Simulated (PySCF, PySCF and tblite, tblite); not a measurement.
# C₅H₉BO₃: a path driven as a shift of bonds, and NMR exchange, part 2 of 2

PySCF and tblite. Atoms count from 0. The steps go on from the part before.

## 10. Shieldings, saddle of leg 1: PBE0/pcSseg-1

Job settings and geometry (Å):

```
{"job": {"kind": "nmr", "xc": "PBE0", "basis": "pcSseg-1", "pop": false}, "charge": 0, "multiplicity": 1}
C     -1.115986     1.806775    -0.662085
B     -0.707968     0.327993    -0.342256
C     -1.665263    -0.889319    -0.580357
C      0.729456     0.065769     0.275126
C      1.499962    -1.151735    -0.077067
O      1.123284    -2.031483    -0.909791
O      2.630257    -1.467529     0.398276
C      1.017026     0.578143     1.646511
O      1.578493     1.174761     0.542140
H     -2.146773     2.032401    -0.396661
H     -1.047692     1.954814    -1.741018
H     -0.464515     2.548518    -0.206593
H     -2.648130    -0.612827    -0.951234
H     -1.217893    -1.579971    -1.294184
H     -1.801462    -1.471799     0.330357
H      2.312083    -2.429769    -0.467864
H      0.237270     1.136141     2.155212
H      1.687854     0.009117     2.281488
```

Output:

```text
coarse grid: 15360 points
cycle   1  E = -445.5505616000  dE =  1.573e+00  |g| = 1.075e+00  |ddm| = 3.804e+00
cycle   2  E = -445.2498882118  dE =  3.007e-01  |g| = 1.698e+00  |ddm| = 1.821e+00
cycle   3  E = -445.7669521448  dE = -5.171e-01  |g| = 1.546e-01  |ddm| = 1.206e+00
cycle   4  E = -445.7717392747  dE = -4.787e-03  |g| = 6.024e-02  |ddm| = 1.792e-01
cycle   5  E = -445.7723164668  dE = -5.772e-04  |g| = 3.262e-02  |ddm| = 6.556e-02
cycle   6  E = -445.7725007542  dE = -1.843e-04  |g| = 8.964e-03  |ddm| = 2.509e-02
cycle   7  E = -445.7725138816  dE = -1.313e-05  |g| = 3.166e-03  |ddm| = 7.090e-03
cycle   8  E = -445.7725156596  dE = -1.778e-06  |g| = 5.485e-04  |ddm| = 2.356e-03
final grid: 149224 points
cycle   9  E = -445.8547027253  dE = -3.420e-05  |g| = 1.465e-02  |ddm| = 2.881e-02
cycle  10  E = -445.8546492260  dE =  5.350e-05  |g| = 2.265e-02  |ddm| = 2.386e-02
cycle  11  E = -445.8547420746  dE = -9.285e-05  |g| = 2.134e-03  |ddm| = 1.542e-02
cycle  12  E = -445.8547430177  dE = -9.431e-07  |g| = 3.843e-04  |ddm| = 1.794e-03
cycle  13  E = -445.8547430311  dE = -1.343e-08  |g| = 2.745e-04  |ddm| = 3.993e-04
cycle  14  E = -445.8547430444  dE = -1.328e-08  |g| = 6.510e-05  |ddm| = 1.984e-04
cycle  15  E = -445.8547430451  dE = -7.362e-10  |g| = 1.680e-05  |ddm| = 5.314e-05
converged SCF energy = -445.8547430451

GIAO shielding tensors (ppm)
atom      isotropic    diamagn.    paramagn.     s11        s22        s33       span
  0 C      175.800     253.477     -77.678    151.722    184.098    191.579     39.857
  1 B       12.891     186.460    -173.569    -58.724    -17.014    114.411    173.135
  2 C      171.859     253.946     -82.087    148.093    182.995    184.488     36.395
  3 C      138.115     251.232    -113.117     82.359    136.586    195.399    113.040
  4 C       -9.866     244.972    -254.839    -64.659    -59.907     94.967    159.625
  5 O      -75.036     396.838    -471.874   -195.254    -46.501     16.648    211.903
  6 O      -50.380     400.139    -450.519   -187.288    -36.872     73.021    260.309
  7 C      133.730     252.949    -119.218     92.810    141.288    167.093     74.283
  8 O      268.951     396.311    -127.360    101.867    345.221    359.765    257.898
  9 H       30.825      30.007       0.818     26.982     28.886     36.606      9.623
 10 H       31.073      29.565       1.508     27.309     28.558     37.351     10.043
 11 H       30.476      31.656      -1.180     25.055     31.943     34.432      9.377
 12 H       30.450      30.392       0.058     26.393     29.379     35.578      9.185
 13 H       29.580      30.919      -1.339     24.046     29.567     35.125     11.079
 14 H       30.765      31.441      -0.677     26.611     29.987     35.696      9.085
 15 H       10.456      25.039     -14.583     -3.034     12.976     21.425     24.459
 16 H       28.963      31.349      -2.386     23.701     27.425     35.763     12.062
 17 H       28.162      30.381      -2.219     22.762     26.203     35.522     12.759
```

Run time: 37 s. Hardware: 1 thread of Arm Neoverse V1, shared host; peak memory 0.9 GiB.

Key values: HOMO -8.33 eV, LUMO -1.10 eV; dipole 2.36 D.

Orbitals, density, ELF and potential are computed afterwards from the orbital file.

Frontier orbitals at PBE0/pcSseg-1, with the share of their density that lies nearest to each atom:

| orbital | energy (eV) | lies on |
| --- | --- | --- |
| HOMO | -8.33 | O8 57 %; C3 8 %; B1 7 % |
| LUMO | -1.10 | B1 45 %; C7 9 %; C3 6 % |

ELF in a plane through or near 7 of the atoms.

Ten even steps from '0' (0.00) to '9' (1.00):
```
0000000000000000000000000000
0000000000000000000000000000
0000000000000000000000000000
0000000000000000000000000000
0000000000223320037400000000
0000000004778860499950000000
0000000005863960699950000000
0000134102677610589754300000
0001478720344553774378620000
0002587764874784895377520000
0002585765485770266322100000
0002478432531222331000000000
0001478565761014531000000000
0000257783883068521100000000
0000024578871199731110000000
0000000123320199720000000000
0000000000000056200000000000
0000000000000000000000000000
0000000000000000000000000000
0000000000000000000000000000
```
The map spans 11.3 Å across and 9.9 Å up, centred on the molecule. Atoms in the plane (x, y in Å): C0 (2.0, 0.7), C4 (-1.8, -0.4), O5 (-1.7, -1.6), O6 (-3.0, 0.0), O8 (-0.8, 1.8), H11 (1.8, 1.7), H15 (-3.0, -1.3).

log10 of the density (e/Å³) in the same plane.

Ten even steps from ' ' (-4.0) to '@' (1.3):
```
                                                        
                                                        
                    ........                            
                ..::----==----::::::::::....            
              ..--==++++++++==------==----::..          
            ..::==++####%%##++==++++**++==--::....      
        ..::----==**%%%%@@%%**++****##**++==--::..      
    ..----==++++++++##%%%%##**++**######**++==--::..    
    ::==++**####******######****####@@@@##**++==--..    
  ..--==**##@@%%##############**####%%####**++----..    
  ..--++**##%%%%%%@@######**************++++==--::..    
  ..--==++**######%%####**++********++++====--::..      
    ::--==**####%%%%%%##++++++****++++==----::..        
    ..::--++****%%@@%%##**++******++++==--::..          
      ::::==++++**####**++++****++++====--::..          
        ..::--====++++======++++++==----::..            
          ....::--------::--====----::::..              
                        ....::::::....                  
                                                        
                                                        
```
The map spans 11.3 Å across and 9.9 Å up, centred on the molecule. Atoms in the plane (x, y in Å): C0 (2.0, 0.7), C4 (-1.8, -0.4), O5 (-1.7, -1.6), O6 (-3.0, 0.0), O8 (-0.8, 1.8), H11 (1.8, 1.7), H15 (-3.0, -1.3).

On the surface of density 0.002 e/bohr³ the electrostatic potential runs from -1.36 V near O6 to 1.42 V near H15.

## 11. Shieldings, end: PBE0/pcSseg-1

Job settings and geometry (Å):

```
{"job": {"kind": "nmr", "xc": "PBE0", "basis": "pcSseg-1", "pop": false}, "charge": 0, "multiplicity": 1}
C     -1.093490     1.730644    -0.736708
B     -0.673789     0.288854    -0.286027
C     -1.605793    -0.962910    -0.470644
C      0.743142     0.083101     0.380346
C      1.522270    -1.190711     0.131796
O      1.360742    -1.632034    -1.119081
O      2.219672    -1.753847     0.932027
C      1.028174     0.716220     1.691699
O      1.615747     1.195629     0.535677
H     -2.147160     1.949030    -0.578521
H     -0.925199     1.810844    -1.811874
H     -0.498846     2.516553    -0.277457
H     -2.661823    -0.714572    -0.535433
H     -1.341526    -1.454532    -1.407198
H     -1.476957    -1.711189     0.308875
H      1.898527    -2.427664    -1.265649
H      0.268027     1.347198     2.139917
H      1.680426     0.191006     2.380433
```

Output:

```text
coarse grid: 15360 points
cycle   1  E = -445.6048332972  dE =  1.508e+00  |g| = 1.073e+00  |ddm| = 3.802e+00
cycle   2  E = -445.2133123253  dE =  3.915e-01  |g| = 1.824e+00  |ddm| = 2.045e+00
cycle   3  E = -445.8066609940  dE = -5.933e-01  |g| = 3.125e-01  |ddm| = 1.450e+00
cycle   4  E = -445.8245085106  dE = -1.785e-02  |g| = 9.567e-02  |ddm| = 2.736e-01
cycle   5  E = -445.8258955349  dE = -1.387e-03  |g| = 3.290e-02  |ddm| = 7.134e-02
cycle   6  E = -445.8261124839  dE = -2.169e-04  |g| = 7.980e-03  |ddm| = 2.923e-02
cycle   7  E = -445.8261230463  dE = -1.056e-05  |g| = 2.975e-03  |ddm| = 7.292e-03
cycle   8  E = -445.8261246374  dE = -1.591e-06  |g| = 5.976e-04  |ddm| = 2.350e-03
final grid: 149224 points
cycle   9  E = -445.9065342284  dE = -3.483e-05  |g| = 1.494e-02  |ddm| = 3.076e-02
cycle  10  E = -445.9064713560  dE =  6.287e-05  |g| = 2.392e-02  |ddm| = 2.539e-02
cycle  11  E = -445.9065747441  dE = -1.034e-04  |g| = 3.108e-03  |ddm| = 1.672e-02
cycle  12  E = -445.9065766019  dE = -1.858e-06  |g| = 5.153e-04  |ddm| = 2.229e-03
cycle  13  E = -445.9065766430  dE = -4.111e-08  |g| = 2.027e-04  |ddm| = 4.617e-04
cycle  14  E = -445.9065766504  dE = -7.405e-09  |g| = 5.786e-05  |ddm| = 1.712e-04
cycle  15  E = -445.9065766509  dE = -5.376e-10  |g| = 1.622e-05  |ddm| = 4.773e-05
converged SCF energy = -445.9065766509

GIAO shielding tensors (ppm)
atom      isotropic    diamagn.    paramagn.     s11        s22        s33       span
  0 C      176.613     253.203     -76.590    152.717    184.834    192.290     39.573
  1 B       13.735     185.886    -172.151    -51.727    -24.810    117.743    169.470
  2 C      172.947     253.489     -80.542    151.293    178.897    188.650     37.357
  3 C      131.091     252.176    -121.085     83.212    120.215    189.847    106.635
  4 C        9.877     247.800    -237.923    -92.402     46.432     75.602    168.005
  5 O      116.732     392.985    -276.253    -32.961    144.606    238.551    271.512
  6 O      -93.844     400.877    -494.721   -306.892   -240.715    266.073    572.965
  7 C      138.160     253.485    -115.325     94.331    148.656    171.492     77.161
  8 O      274.642     396.884    -122.242    105.552    345.364    373.010    267.458
  9 H       30.895      30.077       0.818     26.938     29.011     36.737      9.799
 10 H       31.200      29.725       1.475     27.518     28.549     37.532     10.013
 11 H       30.536      31.570      -1.034     25.286     31.927     34.397      9.111
 12 H       30.503      30.312       0.190     26.319     29.139     36.049      9.730
 13 H       30.537      30.247       0.290     25.914     29.764     35.933     10.018
 14 H       30.579      31.749      -1.170     26.435     30.655     34.648      8.212
 15 H       25.318      29.746      -4.428     19.517     22.564     33.872     14.355
 16 H       29.206      31.607      -2.401     23.712     27.872     36.034     12.322
 17 H       28.103      30.899      -2.796     22.604     25.987     35.717     13.114
```

Run time: 28 s. Hardware: 1 thread of Arm Neoverse V1, shared host; peak memory 0.94 GiB.

Key values: HOMO -7.57 eV, LUMO -0.88 eV; dipole 2.09 D.

## 12. The path in numbers

Job settings and geometry (Å):

```
{"job": {"smiles": "CB(C)C1(C(=O)O)CO1", "charge": 0, "mult": 1, "motion": "shift", "what": "1,3-shift across a carboxyl group", "atoms": [15, 6, 5], "drives": [{"terms": [["d", [15, 6], 1], ["d", [15, 5], -1]], "neg": true, "n": 14}], "study": "path", "level": {"kind": "nmr", "xc": "PBE0", "basis": "pcSseg-1"}, "fields": [300, 500, 700], "first": 3, "seed": 328, "refine": {"xc": "PBE0", "basis": "def2-SVP"}, "kind": "path"}, "charge": 0, "multiplicity": 1}
C     -1.075740     1.816683    -0.694535
B     -0.756565     0.320316    -0.349066
C     -1.799202    -0.832673    -0.533359
C      0.682111    -0.011838     0.236559
C      1.401979    -1.265412    -0.183639
O      0.873556    -2.232231    -0.671377
O      2.717622    -1.209090     0.036189
C      0.985006     0.431583     1.625368
O      1.553384     1.066161     0.543300
H     -2.102606     2.100321    -0.474481
H     -0.949481     1.952060    -1.769910
H     -0.403534     2.524896    -0.216171
H     -2.727685    -0.519067    -1.002538
H     -1.373189    -1.646896    -1.116634
H     -2.049061    -1.278493     0.429236
H      3.144149    -2.023169    -0.273613
H      0.222454     0.984281     2.165726
H      1.648044    -0.171115     2.237287
```

Output:

```text
stationary points (kcal/mol above the start)
  n  kind          group   xTB      DFT    lowest mode
  0  minimum      C1       0.00     0.00      21.5
  1  saddle       C1      33.34    32.87   -1766.8
  2  minimum      C1       0.33     0.34      15.6

GFN2-xTB energies: T/K, barrier G, reaction G (kcal/mol), k forward, k back (1/s)
 150.00    30.22     0.19   2.91e-32   5.46e-32
 200.00    30.23     0.15   3.88e-21   5.61e-21
 250.00    30.25     0.11   1.89e-14   2.35e-14
 298.15    30.27     0.07      4e-10   4.52e-10
 350.00    30.32     0.04   8.54e-07      9e-07
 400.00    30.37     0.00   0.000212   0.000213
 500.00    30.52    -0.05      0.478      0.453

PBE0/pcSseg-1 + D3(BJ) energies: T/K, barrier G, reaction G (kcal/mol), k forward, k back (1/s)
 150.00    29.75     0.19   1.41e-31   2.66e-31
 200.00    29.76     0.15   1.26e-20   1.84e-20
 250.00    29.78     0.11   4.86e-14   6.07e-14
 298.15    29.81     0.08   8.83e-10      1e-09
 350.00    29.85     0.04   1.68e-06   1.77e-06
 400.00    29.90     0.01   0.000382   0.000386
 500.00    30.05    -0.05      0.767      0.729
```

Barriers by level (kcal/mol; entropies in cal/(mol K)). Zero-point and thermal terms come from xTB in every row. ΔG‡ leaves symmetry out; the rate counts one path; effective ΔG‡, where given, is the barrier that would give that rate by Eyring's equation alone:

| level | ΔE‡ | with zero-point | ΔH‡ | ΔS‡ | ΔG‡ (298 K) | ΔE of reaction | k at 298 K (1/s) | effective ΔG‡ |
| --- | --- | --- | --- | --- | --- | --- | --- | --- |
| GFN2-xTB | 33.34 | 30.22 | 30.12 | -0.5 | 30.27 | 0.33 | 4e-10 | 30.27 |
| PBE0/pcSseg-1 + D3(BJ) | 32.87 | 29.75 | 29.65 | -0.5 | 29.81 | 0.34 | 8.8e-10 | 29.81 |

Sites that the driver pairs across this motion, and where their lines would merge (no couplings; faster rotations or exchange between molecules can average them sooner):

| nucleus | sites: shielding (ppm) | proton frequency (MHz) | spread (Hz) | coalescence (K) | lines at 298 K |
| --- | --- | --- | --- | --- | --- |
| $^{17}$O | O6: 134.6; O6 (end): -93.8 | 700 | 21686 | 781 | – |
| $^{17}$O | O5: -103.9; O5 (end): 116.7 | 700 | 20946 | 780 | – |
| $^{17}$O | O8: 281.5; O8 (end): 274.6 | 700 | 647 | 662 | – |
| $^{1}$H | H17: 28.58; H17 (end): 28.10 | 700 | 336 | 644 | – |
| $^{13}$C | C3: 132.9; C3 (end): 131.1 | 700 | 316 | 642 | – |
| $^{1}$H | H15: 25.74; H15 (end): 25.32 | 700 | 298 | 641 | – |
| $^{13}$C | C2: 171.4; C2 (end): 172.9 | 700 | 280 | 639 | – |
| $^{1}$H | H12, H13, H14: 30.16; H12, H13, H14 (end): 30.54 | 700 | 268 | 638 | – |

Rows that set an atom against itself at the end compare its shielding in the two forms.

Lines of quadrupolar nuclei are broad, so their coalescence could hardly be seen.

## 13. What came out

What follows sums up all 2 parts.

| quantity | value |
| --- | --- |
| barrier (PBE0/pcSseg-1 + D3(BJ)) | ΔE‡ 32.9, ΔG‡(298 K) 29.8 kcal/mol |
| barrier (GFN2-xTB) | ΔE‡ 33.3 kcal/mol |
| rate at 298 K | 8.8e-10 s⁻¹ |
| end of the path | 0.3 kcal/mol from the start |
| stages that failed or stayed incomplete | 1 |

What this shows: DFT puts the top 32.9 kcal/mol above the start (xTB: 33.3); the rate from the DFT barrier is 8.8e-10 s⁻¹ at 298 K. An error of 1.4 kcal/mol changes that rate tenfold. The moving atom is hydrogen and the barrier is narrow, so tunnelling, which is left out, should speed the exchange. The DFT refinement failed, so xTB geometries stand.
